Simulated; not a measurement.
# Sn: one candidate structure, part 4 of 4

Where does Sn go from the start given, omega type (P6/mmm, No. 191)?

DFT PBEsol, scalar-relativistic, plane waves, PAW. The steps go on from the part before.

## (5) Full relaxation

File input.yaml:

```yaml
crystal:
  lattice:
    - [5.3933029193, 0.0, 0.0]
    - [-2.6966514596, 4.6707373384, 0.0]
    - [0.0, 0.0, 3.140114079]
  atoms:
    - { symbol: Sn, position: [0.0, 0.0, 0.0] }
    - { symbol: Sn, position: [0.3333333333, 0.6666666667, 0.5] }
    - { symbol: Sn, position: [0.6666666667, 0.3333333333, 0.5] }
basis:
  ecutwfc: 420
kpoints:
  mp_grid: { grid: [12, 12, 14] }
hamiltonian:
  xc: pbesol
scf:
  occupations: { method: gaussian, width: 0.1 }
output:
  forces: true
  stress: true
  eigenvalues: true
relax:
  adjacent_minimum: "off"
  f_tol: 0.01
  max_steps: 80
  cell: { stress_tol: 0.05 }
```

The program printed:

```text
Warning: RAYON_NUM_THREADS=1 ignored (pool sized by the plan → 1); use --threads N
Engine: dft, x86_64-unknown-linux-gnu
Pseudopotentials: kind: paw
Pseudopotential: Sn, paw, valence charge 14, recommended cutoff 420 eV (normal), Sn.paw
Functional definition: PBEsol
  exchange = pbesol_x
  correlation = pbesol_c
Crystal: 3 atoms, lattice volume = 79.102 Å³
Basis set: ecut = 420 eV, 1553 PW (Γ), exchange–correlation on 80×80×48 points (8 copies of the dense FFT grid, shifted against one another)
Bands: 26, of which v1, the nominal top of the filled ones, is band 21 counted from 1 (20 counted from 0)
Symmetry: 24 space group operations
Space group: P6/mmm (ITA 191), of the structure as read, at distance tolerance 4.3e-5 Å
k-points: 152 of 2016
Non-local potential: Sn, projectors of the file, l = 0: 2, l = 1: 2, l = 2: 2, l = 3: 2
PAW form: soft (Blöchl's): semilocal exchange-correlation on the pseudo side does not see the compensation charge
PAW frozen core: Sn, regenerated for the run's functional, and the local potential with it (the file was generated under x = pbe(κ = 0.804, μ = 0.2195149727645171), c = pbe(β = 0.06672455060314922))
PAW one-centre angular grid: Sn, 590 points (default); XC on 64 Gauss nodes
Initial density: superposition of atomic densities (neutral atoms: chi_scale 0, normalization atom), corrected by the library's trained network
Initial wavefunctions: pseudopotential atomic-orbital guess
Functional: x = pbesol(κ = 0.804, μ = 0.12345679012345678), c = pbesol(β = 0.046)
SCF iter   1: F=—  HF=-17849.246398 eV  |F-HF|=—  |Δ(HF+E_count)|=         —  Δρ=2.34e-3  dr2=2.87e-3  ethr=1.77e-3  ⟨swp⟩=6.3  Hψ=17728  notcnv=0
preconditioner: auto → Kerker (q_TF=auto, 2.455 Å⁻¹)  [metal: Δε(μ)=0.014 eV  Ē_g=19.520 eV  σ=0.100 eV  W_gap=0.08  n_scr=26 (ndim 8)  ℏωp=27.1 eV  f_vac=0.000  D(μ)=2.36/eV (n_scr^D=8)]
SCF iter   2: F=—  HF=-17849.242193 eV  |F-HF|=—  |Δ(HF+E_count)|=   4.20e-3  Δρ=1.57e-3  dr2=1.33e-3  ethr=6.82e-6  ⟨swp⟩=2.6  Hψ=8424  notcnv=0
SCF iter   3: F=—  HF=-17849.241982 eV  |F-HF|=—  |Δ(HF+E_count)|=   2.11e-4  Δρ=1.00e-3  dr2=4.54e-4  ethr=3.17e-6  ⟨swp⟩=2.0  Hψ=7081  notcnv=0
SCF iter   4: F=—  HF=-17849.241606 eV  |F-HF|=—  |Δ(HF+E_count)|=   3.77e-4  Δρ=2.02e-4  dr2=1.79e-5  ethr=1.08e-6  ⟨swp⟩=2.0  Hψ=7034  notcnv=0
SCF iter   5: F=—  HF=-17849.241594 eV  |F-HF|=—  |Δ(HF+E_count)|=   1.14e-5  Δρ=2.74e-5  dr2=8.73e-7  ethr=4.27e-8  ⟨swp⟩=2.0  Hψ=7081  notcnv=0
SCF iter   6: F=-17849.241594 eV  HF=-17849.241594 eV  |F-HF|=6.62e-8  |Δ(HF+E_count)|=   2.36e-7  Δρ=9.47e-6  dr2=9.87e-8  ethr=2.38e-10  ⟨swp⟩=5.4  Hψ=19348  notcnv=0
SCF 1 converged in 6 iterations: F = -17849.241594 eV  dr2 = 9.87e-8
relax step   1: F+E_penalty+E_count = -17849.24159388 eV  Δ(F+E_penalty+E_count) = +0.000e0 eV  max|allowed force component| = 3.392e-17 eV/Å  Δτ_max = 0.0000 Å  P = -0.072 GPa  Ω = 79.102 Å³  (6 SCF iters, dr2 threshold 1.00e-7 eV, accepted)
Crystal: 3 atoms, lattice volume = 78.965 Å³
Basis set: ecut = 420 eV, 1529 PW (Γ), exchange–correlation on 80×80×48 points (8 copies of the dense FFT grid, shifted against one another)
Initial density: handed on by an earlier stage of this run
Initial wavefunctions: those handed on with the density
iter 1 solved again at ethr=4.08e-7 eV; its pass at ethr=3.10e-3 eV (dr2=1.71e-4 eV) is discarded
SCF iter   1: F=—  HF=-17849.247458 eV  |F-HF|=—  |Δ(HF+E_count)|=         —  Δρ=3.60e-4  dr2=1.43e-4  ethr=4.08e-7  ⟨swp⟩=2.6  Hψ=24654  notcnv=0
preconditioner: auto → Kerker (q_TF=auto, 2.456 Å⁻¹)  [metal: Δε(μ)=0.009 eV  Ē_g=19.572 eV  σ=0.100 eV  W_gap=0.05  n_scr=26 (ndim 8)  ℏωp=27.1 eV  f_vac=0.000  D(μ)=2.18/eV (n_scr^D=8)]
SCF iter   2: F=—  HF=-17849.247435 eV  |F-HF|=—  |Δ(HF+E_count)|=   2.33e-5  Δρ=2.42e-4  dr2=6.66e-5  ethr=3.41e-7  ⟨swp⟩=1.0  Hψ=3952  notcnv=0
SCF iter   3: F=-17849.247415 eV  HF=-17849.247415 eV  |F-HF|=6.67e-8  |Δ(HF+E_count)|=   1.97e-5  Δρ=1.71e-5  dr2=1.62e-7  ethr=7.14e-10  ⟨swp⟩=6.0  Hψ=21087  notcnv=0
SCF 2 converged in 3 iterations: F = -17849.247415 eV  dr2 = 1.62e-7
relax step   2: F+E_penalty+E_count = -17849.24741521 eV  Δ(F+E_penalty+E_count) = -5.821e-3 eV  max|allowed force component| = 1.388e-17 eV/Å  Δτ_max = 0.0000 Å  P = -0.034 GPa  Ω = 78.965 Å³  energy of the carried Pulay correction = +3.180e-5 eV  (3 SCF iters, dr2 threshold 3.00e-7 eV, accepted)
Crystal: 3 atoms, lattice volume = 78.822 Å³
iter 1 solved again at ethr=2.20e-6 eV; its pass at ethr=3.10e-3 eV (dr2=9.26e-4 eV) is discarded
SCF iter   1: F=—  HF=-17849.246980 eV  |F-HF|=—  |Δ(HF+E_count)|=         —  Δρ=9.95e-4  dr2=1.16e-3  ethr=2.20e-6  ⟨swp⟩=2.1  Hψ=24950  notcnv=0
preconditioner: auto → Kerker (q_TF=auto, 2.457 Å⁻¹)  [metal: Δε(μ)=0.029 eV  Ē_g=19.563 eV  σ=0.100 eV  W_gap=0.16  n_scr=26 (ndim 8)  ℏωp=27.1 eV  f_vac=0.000  D(μ)=1.46/eV (n_scr^D=6)]
SCF iter   2: F=—  HF=-17849.246772 eV  |F-HF|=—  |Δ(HF+E_count)|=   2.09e-4  Δρ=6.74e-4  dr2=5.41e-4  ethr=2.20e-6  ⟨swp⟩=1.0  Hψ=3952  notcnv=0
SCF iter   3: F=—  HF=-17849.246590 eV  |F-HF|=—  |Δ(HF+E_count)|=   1.82e-4  Δρ=5.22e-5  dr2=1.90e-6  ethr=1.29e-6  ⟨swp⟩=2.0  Hψ=4871  notcnv=0
SCF iter   4: F=—  HF=-17849.246590 eV  |F-HF|=—  |Δ(HF+E_count)|=   3.66e-7  Δρ=1.71e-5  dr2=1.55e-7  ethr=7.14e-10  ⟨swp⟩=7.5  Hψ=19684  notcnv=0
SCF iter   5: F=-17849.246590 eV  HF=-17849.246590 eV  |F-HF|=1.33e-9  |Δ(HF+E_count)|=   4.89e-8  Δρ=3.48e-6  dr2=9.69e-9  ethr=3.68e-10  ⟨swp⟩=2.7  Hψ=14988  notcnv=0
SCF 3 converged in 5 iterations: F = -17849.246590 eV  dr2 = 9.69e-9
relax step   3: F+E_penalty+E_count = -17849.24658988 eV  Δ(F+E_penalty+E_count) = +8.253e-4 eV  max|allowed force component| = 1.388e-17 eV/Å  Δτ_max = 0.0000 Å  P = +0.122 GPa  Ω = 78.822 Å³  energy of the carried Pulay correction = +6.979e-5 eV  (5 SCF iters, dr2 threshold 3.00e-7 eV, rejected (line search))
Crystal: 3 atoms, lattice volume = 79.030 Å³
iter 1 solved again at ethr=1.48e-6 eV; its pass at ethr=3.10e-3 eV (dr2=6.22e-4 eV) is discarded
SCF iter   1: F=—  HF=-17849.250479 eV  |F-HF|=—  |Δ(HF+E_count)|=         —  Δρ=6.55e-4  dr2=5.08e-4  ethr=1.48e-6  ⟨swp⟩=2.7  Hψ=24577  notcnv=0
preconditioner: auto → Kerker (q_TF=auto, 2.455 Å⁻¹)  [metal: Δε(μ)=0.010 eV  Ē_g=19.558 eV  σ=0.100 eV  W_gap=0.06  n_scr=26 (ndim 8)  ℏωp=27.1 eV  f_vac=0.000  D(μ)=1.89/eV (n_scr^D=8)]
SCF iter   2: F=—  HF=-17849.250383 eV  |F-HF|=—  |Δ(HF+E_count)|=   9.64e-5  Δρ=4.41e-4  dr2=2.35e-4  ethr=1.21e-6  ⟨swp⟩=1.0  Hψ=3952  notcnv=0
SCF iter   3: F=—  HF=-17849.250301 eV  |F-HF|=—  |Δ(HF+E_count)|=   8.18e-5  Δρ=3.23e-5  dr2=4.67e-7  ethr=5.59e-7  ⟨swp⟩=2.0  Hψ=4874  notcnv=0
SCF iter   4: F=—  HF=-17849.250301 eV  |F-HF|=—  |Δ(HF+E_count)|=   4.09e-7  Δρ=1.12e-5  dr2=7.07e-8  ethr=1.11e-9  ⟨swp⟩=2.1  Hψ=7201  notcnv=0
SCF iter   5: F=—  HF=-17849.250301 eV  |F-HF|=—  |Δ(HF+E_count)|=   1.22e-8  Δρ=2.24e-6  dr2=4.28e-9  ethr=1.68e-10  ⟨swp⟩=2.0  Hψ=6835  notcnv=0
SCF iter   6: F=—  HF=-17849.250301 eV  |F-HF|=—  |Δ(HF+E_count)|=  2.55e-10  Δρ=4.45e-7  dr2=2.14e-10  ethr=1.02e-11  ⟨swp⟩=2.0  Hψ=7115  notcnv=0
SCF iter   7: F=—  HF=-17849.250301 eV  |F-HF|=—  |Δ(HF+E_count)|=  5.46e-11  Δρ=1.64e-7  dr2=3.85e-11  ethr=1.00e-12  ⟨swp⟩=6.4  Hψ=18369  notcnv=0
SCF iter   8: F=-17849.250301 eV  HF=-17849.250301 eV  |F-HF|=0.00e0  |Δ(HF+E_count)|=  3.64e-12  Δρ=4.09e-8  dr2=1.25e-12  ethr=1.00e-12  ⟨swp⟩=5.9  Hψ=15505  notcnv=0
SCF 4 converged in 8 iterations: F = -17849.250301 eV  dr2 = 1.25e-12
relax step   4: F+E_penalty+E_count = -17849.25030067 eV  Δ(F+E_penalty+E_count) = -2.885e-3 eV  max|allowed force component| = 2.159e-17 eV/Å  Δτ_max = 0.0000 Å  P = -0.103 GPa  Ω = 79.030 Å³  energy of the carried Pulay correction = +2.162e-5 eV  (8 SCF iters, accepted)
Crystal: 3 atoms, lattice volume = 78.574 Å³
iter 1 solved again at ethr=9.41e-8 eV; its pass at ethr=3.10e-3 eV (dr2=3.95e-5 eV) is discarded
SCF iter   1: F=—  HF=-17849.250563 eV  |F-HF|=—  |Δ(HF+E_count)|=         —  Δρ=2.07e-4  dr2=4.72e-5  ethr=9.41e-8  ⟨swp⟩=3.0  Hψ=24454  notcnv=0
preconditioner: auto → Kerker (q_TF=auto, 2.458 Å⁻¹)  [metal: Δε(μ)=0.018 eV  Ē_g=19.577 eV  σ=0.100 eV  W_gap=0.10  n_scr=26 (ndim 8)  ℏωp=27.1 eV  f_vac=0.000  D(μ)=1.66/eV (n_scr^D=6)]
SCF iter   2: F=—  HF=-17849.250553 eV  |F-HF|=—  |Δ(HF+E_count)|=   9.44e-6  Δρ=1.38e-4  dr2=2.13e-5  ethr=9.41e-8  ⟨swp⟩=1.0  Hψ=3952  notcnv=0
SCF iter   3: F=-17849.250546 eV  HF=-17849.250546 eV  |F-HF|=3.56e-9  |Δ(HF+E_count)|=   7.06e-6  Δρ=1.27e-5  dr2=1.03e-7  ethr=3.04e-10  ⟨swp⟩=5.5  Hψ=20314  notcnv=0
SCF 5 converged in 3 iterations: F = -17849.250546 eV  dr2 = 1.03e-7
relax step   5: F+E_penalty+E_count = -17849.25054629 eV  Δ(F+E_penalty+E_count) = -2.456e-4 eV  max|allowed force component| = 2.313e-17 eV/Å  Δτ_max = 0.0000 Å  P = +0.225 GPa  Ω = 78.574 Å³  energy of the carried Pulay correction = +1.171e-4 eV  (3 SCF iters, dr2 threshold 1.28e-7 eV, accepted)
Crystal: 3 atoms, lattice volume = 78.879 Å³
iter 1 solved again at ethr=1.70e-8 eV; its pass at ethr=3.10e-3 eV (dr2=7.16e-6 eV) is discarded
SCF iter   1: F=—  HF=-17849.250725 eV  |F-HF|=—  |Δ(HF+E_count)|=         —  Δρ=7.55e-5  dr2=4.18e-6  ethr=1.70e-8  ⟨swp⟩=3.0  Hψ=24172  notcnv=0
preconditioner: auto → Kerker (q_TF=auto, 2.456 Å⁻¹)  [metal: Δε(μ)=0.016 eV  Ē_g=19.566 eV  σ=0.100 eV  W_gap=0.09  n_scr=26 (ndim 8)  ℏωp=27.1 eV  f_vac=0.000  D(μ)=1.72/eV (n_scr^D=8)]
SCF iter   2: F=—  HF=-17849.250724 eV  |F-HF|=—  |Δ(HF+E_count)|=   1.21e-6  Δρ=4.88e-5  dr2=1.69e-6  ethr=9.95e-9  ⟨swp⟩=1.0  Hψ=3955  notcnv=0
SCF iter   3: F=-17849.250724 eV  HF=-17849.250724 eV  |F-HF|=2.79e-8  |Δ(HF+E_count)|=   3.01e-7  Δρ=6.96e-6  dr2=4.91e-8  ethr=4.10e-10  ⟨swp⟩=4.7  Hψ=18517  notcnv=0
SCF 6 converged in 3 iterations: F = -17849.250724 eV  dr2 = 4.91e-8
relax step   6: F+E_penalty+E_count = -17849.25072376 eV  Δ(F+E_penalty+E_count) = -1.775e-4 eV  max|allowed force component| = 3.392e-17 eV/Å  Δτ_max = 0.0000 Å  P = +0.006 GPa  Ω = 78.879 Å³  energy of the carried Pulay correction = +5.404e-5 eV  (3 SCF iters, dr2 threshold 1.72e-7 eV, accepted)
Basis set: ecut = 420 eV, 1553 PW (Γ), exchange–correlation on 72×72×48 points (8 copies of the dense FFT grid, shifted against one another)
Initial wavefunctions: pseudopotential atomic-orbital guess (no wavefunctions were taken with the density)
iter 1 solved again at ethr=5.49e-7 eV; its pass at ethr=3.10e-3 eV (dr2=2.31e-4 eV) is discarded
SCF iter   1: F=—  HF=-17849.250709 eV  |F-HF|=—  |Δ(HF+E_count)|=         —  Δρ=2.57e-5  dr2=1.22e-7  ethr=5.49e-7  ⟨swp⟩=2.9  Hψ=26769  notcnv=0
eigensolver tolerance schedule: the retry pair's looser diagonalisation over-reported the residual by 1886.04 of it (diagonalisation noise at 0.50 of the residual, at the tolerance the schedule requests for it); recorded, not acted on — ethr = c·dr2/N_el stays at c = 1.0e-1
preconditioner: auto → Kerker (q_TF=auto, 2.456 Å⁻¹)  [metal: Δε(μ)=0.016 eV  Ē_g=19.565 eV  σ=0.100 eV  W_gap=0.09  n_scr=26 (ndim 8)  ℏωp=27.1 eV  f_vac=0.000  D(μ)=1.72/eV (n_scr^D=8)]
SCF iter   2: F=—  HF=-17849.250707 eV  |F-HF|=—  |Δ(HF+E_count)|=   1.79e-6  Δρ=1.40e-5  dr2=3.92e-8  ethr=2.91e-10  ⟨swp⟩=2.9  Hψ=7717  notcnv=0
SCF iter   3: F=—  HF=-17849.250707 eV  |F-HF|=—  |Δ(HF+E_count)|=   3.81e-8  Δρ=1.34e-6  dr2=1.25e-9  ethr=9.34e-11  ⟨swp⟩=2.0  Hψ=6745  notcnv=0
SCF iter   4: F=—  HF=-17849.250707 eV  |F-HF|=—  |Δ(HF+E_count)|=  3.42e-10  Δρ=4.43e-7  dr2=2.01e-10  ethr=2.97e-12  ⟨swp⟩=2.1  Hψ=6746  notcnv=0
SCF iter   5: F=-17849.250707 eV  HF=-17849.250707 eV  |F-HF|=1.09e-11  |Δ(HF+E_count)|=  6.55e-11  Δρ=2.04e-7  dr2=2.64e-11  ethr=1.00e-12  ⟨swp⟩=5.2  Hψ=20984  notcnv=0
SCF 7 converged in 5 iterations: F = -17849.250707 eV  dr2 = 2.64e-11
relax step   7: F+E_penalty+E_count = -17849.25070734 eV  Δ(F+E_penalty+E_count) = +1.642e-5 eV  max|allowed force component| = 2.467e-17 eV/Å  Δτ_max = 0.0000 Å  P = +0.006 GPa  Ω = 78.879 Å³  stress off target by 1.94e-2 GPa  SCF on the basis re-selected at this cell (its energy is not comparable with the rows above)  (5 SCF iters)
basis re-selected at this cell: Δ(F+E_penalty+E_count) = +1.642e-5 eV, ΔP = +0.001 GPa vs the last step (what re-selecting the basis moved, of the pressure what is left beyond the Pulay correction that the steps carried, after the strain that the cell walked since its last selection, with what the two solves' SCF thresholds leave and, on support functions, any second-order correction that the steps lacked; it is no measure of the basis error at this ecutwfc). The dense FFT grid was sized anew with the basis: this SCF ran on 36×36×24 points, the steps before it on 40×40×24, so part of this shift can come from that change (see relax.cell in the input reference). This SCF's stress stands 1.94e-2 GPa from its target on what of the cell is left free (relax.cell.stress_tol is 5.00e-2 GPa) and its largest allowed force component is 2.47e-17 eV/Å (relax.f_tol is 1.00e-2 eV/Å): within both
SCF converged after 5 iterations
Free energy (F): -17849.250707 eV
Harris-Foulkes:  -17849.250707 eV  (|F-HF|=1.09e-11)
Internal energy: -17849.242090 eV  (E = F + TS)
E sigma→0 (E₀):  -17849.246399 eV
Entropy (-TS):   -0.008617 eV (-2.872 meV/atom)
Fermi energy:    11.213847 eV
--- Per-component energies (eV) ---
  E_band       = -227.819354
  E_kinetic    = 560.638196
  E_local      = -2417.913858  (includes V_loc(G=0)·N_el)
  E_nonlocal   = -92.430650
  E_hartree    = 1536.025523
  E_xc         = -1139.472341
  E_vxc        = -292.586977  (∫ρ·V_xc dr)
  E_paw        = -12191.289651  (= ΣΔE_a)
  E_vpaw       = -1057.577110  (= ΣTr[D̂ρ^β])
  E_aug_tail   = -0.000001  (compensation charges beyond the density's cutoff)
  E_ewald      = -4105.653827
  E_core_change = 0.854519  (= ΣΔE_core)
  E_smearing   = -0.008617  (= −TS)
  E_closure    = 0.000000  (closes the sum)
  Σ components = -17849.250707   (vs F -17849.250707, Δ=0.00e0)
--- Forces (eV/Å), atoms counted from 1 ---
  atom   1  Sn    -0.00000000     0.00000000    -0.00000000
  atom   2  Sn     0.00000000     0.00000000     0.00000000
  atom   3  Sn    -0.00000000    -0.00000000    -0.00000000
  max |Σ_I F_I| component: 9.25e-18 eV/Å
--- Stress (GPa, compression-positive) ---
        0.000015      -0.000000      -0.000000
       -0.000000       0.000015       0.000000
       -0.000000       0.000000       0.019424
  P = ⅓ Tr σ = 0.0065 GPa (0.065 kbar)
--- Band table (eV; the first three rows and the last of 152) ---
  k-point 0: bands = ["-10.4365", "-10.3333", "-10.3333", "-10.3241", "-10.2787", "-10.2787", "-10.2122", "-10.2122", "-10.2038", "-10.1354", "-10.1354", "-10.1179", "-10.1179", "-10.0582", "-10.0582", "-0.1738", "5.5458", "5.8687", "8.4838", "8.4838", "8.6011", "8.6011", "14.4561", "18.0284", "19.4176", "19.4176"]
  k-point 1: bands = ["-10.4250", "-10.3344", "-10.3344", "-10.3139", "-10.2844", "-10.2844", "-10.2121", "-10.2121", "-10.1922", "-10.1378", "-10.1378", "-10.1158", "-10.1158", "-10.0616", "-10.0616", "-0.0963", "5.6023", "5.9409", "8.5551", "8.5551", "8.6835", "8.6835", "13.5277", "18.8920", "19.0081", "19.0896"]
  k-point 2: bands = ["-10.3927", "-10.3378", "-10.3378", "-10.2996", "-10.2996", "-10.2852", "-10.2118", "-10.2118", "-10.1596", "-10.1442", "-10.1442", "-10.1112", "-10.1112", "-10.0707", "-10.0707", "0.1362", "5.7634", "6.1584", "8.7652", "8.7652", "8.9294", "8.9294", "11.9120", "17.3312", "17.4492", "18.6516"]
  k-point 151: bands = ["-10.3595", "-10.3595", "-10.3278", "-10.3278", "-10.2907", "-10.2702", "-10.1942", "-10.1942", "-10.1743", "-10.1743", "-10.1665", "-10.1255", "-10.0173", "-9.9953", "-9.9953", "5.1384", "5.1384", "5.5467", "6.8282", "7.6729", "7.6729", "12.6071", "13.8124", "13.8124", "13.9088", "13.9088"]
--- Relaxed structure (6 steps of the walk, 5 accepted, 1 SCFs on fresh bases) ---
  F+E_penalty+E_count = -17849.25070734 eV   max|allowed force component| = 2.467e-17 eV/Å   (the final SCF, on the basis selected at the relaxed cell)
  cell:  # Å, volume = 78.8787 Å³
    - [5.328836912466949, -2.8522463702779966e-11, 0.0]
    - [-2.6644184562087734, 4.614908138834871, 0.0]
    - [0.0, 0.0, 3.2074818320603695]
  atoms:
    - { symbol: Sn, position: [2.1375981022121612e-35, 3.0352775773292873e-35, 0.0] }
    - { symbol: Sn, position: [0.33333333333333337, 0.6666666666666667, 0.5] }
    - { symbol: Sn, position: [0.6666666666666667, 0.3333333333333333, 0.5] }
```

Run time: 78 s. Hardware: 1 thread of an x86-64 CPU, shared host; peak memory 0.59 GiB.

Step by step:

| step | energy from step 1 (eV/cell) | largest force component (eV/Å) | pressure (GPa) | volume (Å³) |
| --- | --- | --- | --- | --- |
| 1 | 0.0000 | 0.0000 | -0.07 | 79.10 |
| 2 | -0.0058 | 0.0000 | -0.03 | 78.96 |
| 3 | -0.0050 | 0.0000 | 0.12 | 78.82 |
| 4 | -0.0087 | 0.0000 | -0.10 | 79.03 |
| 5 | -0.0090 | 0.0000 | 0.23 | 78.57 |
| 6 | -0.0091 | 0.0000 | 0.01 | 78.88 |
| 7 | -0.0091 | 0.0000 | 0.01 | 78.88 |

Step 1 is the start. Step 7 repeats the geometry before it on a plane-wave basis chosen anew for that cell, so its energy need not be comparable with the rows above. The walk judges its steps with a correction for the finite basis (Pulay term) that this column leaves out, so accepted steps can climb here and lower ones be refused.

|  | before | after | change |
| --- | --- | --- | --- |
| a (Å) | 5.393 | 5.329 | -1.2 % |
| b (Å) | 5.393 | 5.329 | -1.2 % |
| c (Å) | 3.140 | 3.207 | +2.1 % |
| volume (Å³/atom) | 26.37 | 26.29 | -0.3 % |
| shortest distance (Å) | 3.114 | 3.077 | -1.2 % |
| space group (0.01 Å) | P6/mmm | P6/mmm | same |

The run keeps the 24 symmetry operations of the start, so it could not have lowered the symmetry.

## (6) Results

This closing draws on all 4 parts. Changes of volume or cell count from the first structure of part 1.

| quantity | value |
| --- | --- |
| cell | a = 5.329 Å, b = 5.329 Å, c = 3.207 Å, α = 90.00°, β = 90.00°, γ = 120.00° |
| space group | P6/mmm (No. 191) |
| volume | 26.29 Å³/atom |
| gap on the mesh | none (metal) |

**Reading.** The space group stayed P6/mmm, and from the first guess the volume went from 41.19 to 26.29 Å³/atom.
